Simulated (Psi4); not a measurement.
# CH3BCl2O (methoxydichloroborane): PBE/def2-TZVP (density fitting, sweep point 5)

Aim: the vertical ionisation energy of CH3BCl2O (methoxydichloroborane) at PBE/def2-TZVP (density fitting, sweep point 5), from 2 runs. 

Program for the calculation: Psi4 1.11.

4 further runs of the same task are left out: 4 set aside as unsound or not needed. Runs told in other sessions of the task aren't counted.

## (1) Starting point

CH3BCl2O has 8 atoms, charge 0, and is taken as a singlet. SMILES: `COB(Cl)Cl`. The coordinates come from a PBE0-D4/def2-TZVP relaxation.

Bond lengths: C1–O2 1.417 Å, O2–B3 1.331 Å, B3–Cl4 1.752 Å, B3–Cl5 1.763 Å, C1–H6 1.090 Å, C1–H7 1.091 Å, C1–H8 1.091 Å. Angles: C1–O2–B3 126.0°, O2–B3–Cl4 118.1°, O2–B3–Cl5 123.2°, Cl4–B3–Cl5 118.7°, O2–C1–H6 107.8°, O2–C1–H7 111.7°, O2–C1–H8 108.7°, H6–C1–H7 109.9°, H6–C1–H8 109.2°, H7–C1–H8 109.6°.

## (2) A single-point energy at PBE/def2-TZVP (density fitting, sweep point 5)

ch3bcl2o.in reads:

```
memory 1600 MB

molecule {
  C     -0.32692262    -1.21717260     1.77709845
  O      0.00018897    -1.03386916    -0.87362039
  B      0.40251166     1.08375793    -2.16846073
  Cl     0.72357613     0.86114819    -5.45677316
  Cl     0.62701113     4.08313124    -0.73623730
  H      0.85434518    -2.76353548     2.45154170
  H      0.19690946     0.53290277     2.73103220
  H     -2.30319820    -1.65426625     2.16978354
  units au
  symmetry c1
}

set basis def2-TZVP
set puream true
set scf_type df
set dft_radial_points 75
set dft_spherical_points 302

e_tot = energy('pbe')
```

The run is started by

```sh
$ psi4 ch3bcl2o.in ch3bcl2o.out -n 1
```

ch3bcl2o.out, shortened:

```text
[...]
  Running in c1 symmetry.
[...]
  Nuclear repulsion =  258.744131179342617
[...]
  Multiplicity = 1
[...]
  Nalpha       = 28
  Nbeta        = 28
[...]
    Number of basis functions: 185
[...]
   @DF-RKS iter   1: -1059.64720321237837    5.18780e-02   5.21209e-03 DIIS/ADIIS
[...]
   @DF-RKS iter   9: -1060.04535307221863   -6.33920e-07   7.90165e-07 DIIS
[...]
    Orbital Energies [Eh]
    ---------------------
    Doubly Occupied:
       1A   -100.664585     2A   -100.658117     3A    -18.798975
       4A     -9.948079     5A     -9.180399     6A     -9.173990
       7A     -7.000897     8A     -6.995505     9A     -6.994649
      10A     -6.993852    11A     -6.989075    12A     -6.987278
      13A     -6.606578    14A     -0.984304    15A     -0.782819
      16A     -0.754664    17A     -0.659935    18A     -0.502775
      19A     -0.443618    20A     -0.435619    21A     -0.431874
      22A     -0.370248    23A     -0.345724    24A     -0.306002
      25A     -0.303929    26A     -0.293675    27A     -0.283379
      28A     -0.273802
[...]
  @DF-RKS Final Energy: -1060.04535307221863
   => Energetics <=
    Nuclear Repulsion Energy =            258.7441311793426166
    One-Electron Energy =               -1975.9136904185006642
    Two-Electron Energy =                 732.3600333926131043
    DFT Exchange-Correlation Energy =     -75.2358272256737024
    Empirical Dispersion Energy =           0.0000000000000000
    VV10 Nonlocal Energy =                  0.0000000000000000
    Total Energy =                      -1060.0453530722186315
[...]
 Multipole Moments:
 ------------------------------------------------------------------------------------
     Multipole            Electronic (a.u.)      Nuclear  (a.u.)        Total (a.u.)
 ------------------------------------------------------------------------------------
 L = 1.  Multiply by 2.5417464519 to convert [e a0] to [Debye]
 Dipole X            :          1.3426805           -1.4856430           -0.1429625
 Dipole Y            :          4.5567580           -4.8950799           -0.3383219
 Dipole Z            :         -6.9141022            7.7744370            0.8603348
 Magnitude           :                                                    0.9354550
[...]
```

It took 9.6 s on 1 thread of Intel Xeon 6975P-C (Granite Rapids), shared host; peak memory 1.1 GiB.

## (3) The doublet cation

input.dat reads:

```
memory 1600 mb

molecule {
  1 2
  C     -0.32692262    -1.21717260     1.77709845
  O      0.00018897    -1.03386916    -0.87362039
  B      0.40251166     1.08375793    -2.16846073
  Cl     0.72357613     0.86114819    -5.45677316
  Cl     0.62701113     4.08313124    -0.73623730
  H      0.85434518    -2.76353548     2.45154170
  H      0.19690946     0.53290277     2.73103220
  H     -2.30319820    -1.65426625     2.16978354
  units bohr
  symmetry c1
}

set globals {
  reference            uks
  puream               true
  scf_type             df
  dft_radial_points    75
  dft_spherical_points 302
  maxiter              100
}

e_tot, wfn = energy('pbe/def2-TZVP', return_wfn=True)
print_variables()
```

The run is started by

```sh
$ psi4 -n 1 input.dat output.dat
```

output.dat, shortened:

```text
[...]
  Running in c1 symmetry.
[...]
  Nuclear repulsion =  258.744131179342617
[...]
  Multiplicity = 2
[...]
  Nalpha       = 28
  Nbeta        = 27
[...]
    Number of basis functions: 185
[...]
   @DF-UKS iter   1: -1059.27412761469986    4.24954e-01   4.98663e-03 ADIIS/DIIS
[...]
   @DF-UKS iter  34: -1059.65726137022193   -2.96341e-07   6.48813e-07 DIIS
[...]
   @S^2 Observed:                7.523677056E-01
[...]
    Orbital Energies [Eh]
    ---------------------
    Alpha Occupied:
       1A   -100.921215     2A   -100.917679     3A    -19.046996
       4A    -10.152272     5A     -9.433831     6A     -9.430607
       7A     -7.255072     8A     -7.251993     9A     -7.250977
      10A     -7.248577    11A     -7.245888    12A     -7.243407
      13A     -6.839134    14A     -1.221506    15A     -1.026594
      16A     -0.999353    17A     -0.874912    18A     -0.720627
      19A     -0.666811    20A     -0.662431    21A     -0.656737
      22A     -0.591836    23A     -0.570282    24A     -0.549432
      25A     -0.524779    26A     -0.523493    27A     -0.522257
      28A     -0.513825
    Alpha Virtual:
[...]
  @DF-UKS Final Energy: -1059.65726137022193
   => Energetics <=
    Nuclear Repulsion Energy =            258.7441311793426166
    One-Electron Energy =               -1962.6610227111552831
    Two-Electron Energy =                 719.1408132723965991
    DFT Exchange-Correlation Energy =     -74.8811831108058499
    Empirical Dispersion Energy =           0.0000000000000000
    VV10 Nonlocal Energy =                  0.0000000000000000
    Total Energy =                      -1059.6572613702219314
  UHF NO Occupations:
  HONO-2 :   26  A 1.9998004
  HONO-1 :   27  A 1.9993958
[...]
 Multipole Moments:
 ------------------------------------------------------------------------------------
     Multipole            Electronic (a.u.)      Nuclear  (a.u.)        Total (a.u.)
 ------------------------------------------------------------------------------------
 L = 1.  Multiply by 2.5417464519 to convert [e a0] to [Debye]
 Dipole X            :          1.2699546           -1.4856430           -0.2156884
 Dipole Y            :          4.3570925           -4.8950799           -0.5379874
 Dipole Z            :         -6.7363238            7.7744370            1.0381132
 Magnitude           :                                                    1.1889621
[...]
```

It took 41 s on 1 thread of Intel Xeon 6975P-C (Granite Rapids), shared host; peak memory 1.1 GiB.

## (4) Summary of results

At PBE/def2-TZVP (density fitting, sweep point 5):

| quantity | value |
| --- | --- |
| singlet CH3BCl2O: total energy | -1060.04535 Eh |
| singlet CH3BCl2O: dipole moment | 2.38 D |
| singlet CH3BCl2O: HOMO energy | -7.45 eV |
| singlet CH3BCl2O: LUMO energy | -1.20 eV |
| singlet CH3BCl2O: HOMO–LUMO gap | 6.25 eV |
| doublet cation: total energy | -1059.65726 Eh |
| doublet cation: HOMO energy (highest over α and β) | -13.62 eV |
| doublet cation: LUMO energy (lowest over α and β) | -13.56 eV |
| doublet cation: ⟨S²⟩ | 0.752 |
| vertical ionisation energy (to the doublet cation) | 10.561 eV |

**Reading.** Removing an electron at fixed nuclei costs 10.56 eV (1019 kJ/mol). −ε(HOMO) before ionisation, 7.45 eV, is 3.11 eV below this ionisation energy.
